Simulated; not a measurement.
**BH3S2: interaction energy of a dimer with the counterpoise correction in Python**

How strongly do two molecules of BH3S2 bind, and how much of that is basis error? Wanted for BH3S2: the interaction energy of a dimer with the counterpoise correction.

Computed with an electronic-structure code through its Python package. Level of theory: MP2/cc-pVDZ.

## 1. Starting point

Bond lengths: S1–B2 1.828 Å, B2–S3 1.869 Å, S1–H4 1.452 Å, B2–H5 1.189 Å, S3–H6 1.400 Å. Angles: S1–B2–S3 120.4°, S1–B2–H5 118.4°, S3–B2–H5 121.3°, B2–S1–H4 91.2°, B2–S3–H6 93.2°.

No structure file is read: the coordinates are typed or built in the script.

## 2. The script

Contents of dimer_bh3s2.py:

```python
"""Binding of a BH3S2 dimer at a trial geometry."""

import dft as az

FIRST = [
    ("S", (-1.4053, -0.337, -0.8476)),
    ("B", (0.2296, -0.3598, -0.0304)),
    ("S", (0.8261, 1.1271, 0.9312)),
    ("H", (-0.831, 0.2392, -2.0498)),
    ("H", (0.9014, -1.3351, -0.138)),
    ("H", (0.2793, 0.6657, 2.1347)),
]
SECOND = [
    ("S", (-0.1643, -0.1988, -4.2339)),
    ("B", (-1.03, -1.7128, -3.6867)),
    ("S", (-0.1297, -3.3493, -3.6339)),
    ("H", (-0.5134, -0.462, -5.6181)),
    ("H", (-2.1758, -1.6288, -3.3799)),
    ("H", (0.2797, -3.1698, -2.307)),
]

def energy(atoms, ghosts=()):
    molecule = az.Crystal.molecule()
    for symbol, xyz in atoms:
        molecule = molecule.atom(symbol, xyz)
    calc = (
        molecule.calculation()
        .basis(gaussian="cc-pVDZ")
        .correlation("MP2")
    )
    deck = calc.input()
    if ghosts:
        deck = deck.set(az.key.basis.gaussian.ghost_atoms, [{"symbol": s, "position_ang": list(xyz)} for s, xyz in ghosts])
    return az.Session.from_dict(deck).plan().execute().report["free_energy_ev"]


def main() -> None:
    # ghost atoms carry the functions of the partner
    both = energy(FIRST + SECOND)
    alone = energy(FIRST) + energy(SECOND)
    ghosted = energy(FIRST, SECOND) + energy(SECOND, FIRST)
    print(f"dimer {both:.6f} eV")
    print(f"interaction, uncorrected   {23.060548 * (both - alone):8.3f} kcal/mol")
    print(f"interaction, counterpoise  {23.060548 * (both - ghosted):8.3f} kcal/mol")
    print(f"basis-set superposition    {23.060548 * (alone - ghosted):8.3f} kcal/mol")


if __name__ == "__main__":
    main()
```

## 3. The calls as engine input

The package turns the script's settings into the engine's input (first run):

```yaml
crystal:
  periodic: [false, false, false]
  atoms:
    - { symbol: S, position_ang: [-1.4053, -0.337, -0.8476] }
    - { symbol: B, position_ang: [0.2296, -0.3598, -0.0304] }
    - { symbol: S, position_ang: [0.8261, 1.1271, 0.9312] }
    - { symbol: H, position_ang: [-0.831, 0.2392, -2.0498] }
    - { symbol: H, position_ang: [0.9014, -1.3351, -0.138] }
    - { symbol: H, position_ang: [0.2793, 0.6657, 2.1347] }
    - { symbol: S, position_ang: [-0.1643, -0.1988, -4.2339] }
    - { symbol: B, position_ang: [-1.03, -1.7128, -3.6867] }
    - { symbol: S, position_ang: [-0.1297, -3.3493, -3.6339] }
    - { symbol: H, position_ang: [-0.5134, -0.462, -5.6181] }
    - { symbol: H, position_ang: [-2.1758, -1.6288, -3.3799] }
    - { symbol: H, position_ang: [0.2797, -3.1698, -2.307] }
basis:
  gaussian:
    orbitals: cc-pVDZ
correlation:
  method: mp2
```

## 4. Launch

Launch:

```sh
python dimer_bh3s2.py
```

The program printed:

```text
dimer -44727.473574 eV
interaction, uncorrected     -3.004 kcal/mol
interaction, counterpoise    -0.399 kcal/mol
basis-set superposition       2.605 kcal/mol
```

Run time: 11 s. Hardware: 1 thread of Arm Neoverse V1, shared host; peak memory 0.34 GiB.

## 5. What changed from run to run

The engine's inputs for some of the other runs:

Run 3, against run 1:

```diff
@@ -4,6 +3,0 @@
-    - { symbol: S, position_ang: [-1.4053, -0.337, -0.8476] }
-    - { symbol: B, position_ang: [0.2296, -0.3598, -0.0304] }
-    - { symbol: S, position_ang: [0.8261, 1.1271, 0.9312] }
-    - { symbol: H, position_ang: [-0.831, 0.2392, -2.0498] }
-    - { symbol: H, position_ang: [0.9014, -1.3351, -0.138] }
-    - { symbol: H, position_ang: [0.2793, 0.6657, 2.1347] }
```

Run 4, against run 1:

```diff
@@ -10,6 +9,0 @@
-    - { symbol: S, position_ang: [-0.1643, -0.1988, -4.2339] }
-    - { symbol: B, position_ang: [-1.03, -1.7128, -3.6867] }
-    - { symbol: S, position_ang: [-0.1297, -3.3493, -3.6339] }
-    - { symbol: H, position_ang: [-0.5134, -0.462, -5.6181] }
-    - { symbol: H, position_ang: [-2.1758, -1.6288, -3.3799] }
-    - { symbol: H, position_ang: [0.2797, -3.1698, -2.307] }
@@ -18,0 +13,7 @@
+    ghost_atoms:
+      - { symbol: S, position_ang: [-0.1643, -0.1988, -4.2339] }
+      - { symbol: B, position_ang: [-1.03, -1.7128, -3.6867] }
+      - { symbol: S, position_ang: [-0.1297, -3.3493, -3.6339] }
+      - { symbol: H, position_ang: [-0.5134, -0.462, -5.6181] }
+      - { symbol: H, position_ang: [-2.1758, -1.6288, -3.3799] }
+      - { symbol: H, position_ang: [0.2797, -3.1698, -2.307] }
```

Run 5, against run 1:

```diff
@@ -4,6 +3,0 @@
-    - { symbol: S, position_ang: [-1.4053, -0.337, -0.8476] }
-    - { symbol: B, position_ang: [0.2296, -0.3598, -0.0304] }
-    - { symbol: S, position_ang: [0.8261, 1.1271, 0.9312] }
-    - { symbol: H, position_ang: [-0.831, 0.2392, -2.0498] }
-    - { symbol: H, position_ang: [0.9014, -1.3351, -0.138] }
-    - { symbol: H, position_ang: [0.2793, 0.6657, 2.1347] }
@@ -18,0 +13,7 @@
+    ghost_atoms:
+      - { symbol: S, position_ang: [-1.4053, -0.337, -0.8476] }
+      - { symbol: B, position_ang: [0.2296, -0.3598, -0.0304] }
+      - { symbol: S, position_ang: [0.8261, 1.1271, 0.9312] }
+      - { symbol: H, position_ang: [-0.831, 0.2392, -2.0498] }
+      - { symbol: H, position_ang: [0.9014, -1.3351, -0.138] }
+      - { symbol: H, position_ang: [0.2793, 0.6657, 2.1347] }
```

## 6. The runs side by side

One row for each of the 5 runs:

| run | system | ghost atoms | energy (eV) | iterations in all | CPU time (s) |
| --- | --- | --- | --- | --- | --- |
| 1 | B2H6S4 | not set | -44727.4736 | 13 | 4.5 |
| 2 | BH3S2 | not set | -22363.6717 | 11 | 0.55 |
| 3 | BH3S2 | not set | -22363.6716 | 12 | 0.56 |
| 4 | BH3S2 | a list of 6 | -22363.7405 | 12 | 2.2 |
| 5 | BH3S2 | a list of 6 | -22363.7158 | 12 | 2.3 |

Totals carry meaning only in balanced differences at one level of theory.

## 7. What came out

| quantity | value |
| --- | --- |
| interaction energy, uncorrected | -3.004 kcal/mol |
| interaction energy, counterpoise | -0.399 kcal/mol |
| runs compared | 5 |

In words: The counterpoise correction takes away 87 % of the apparent binding. Uncorrected it is -3.004 kcal/mol, with the counterpoise correction -0.399 kcal/mol; the difference, 2.605 kcal/mol, is the superposition error. The dimer is a generated trial pose of unrelaxed monomers, not a minimum, so the figure is no binding energy, and the basis set is small.
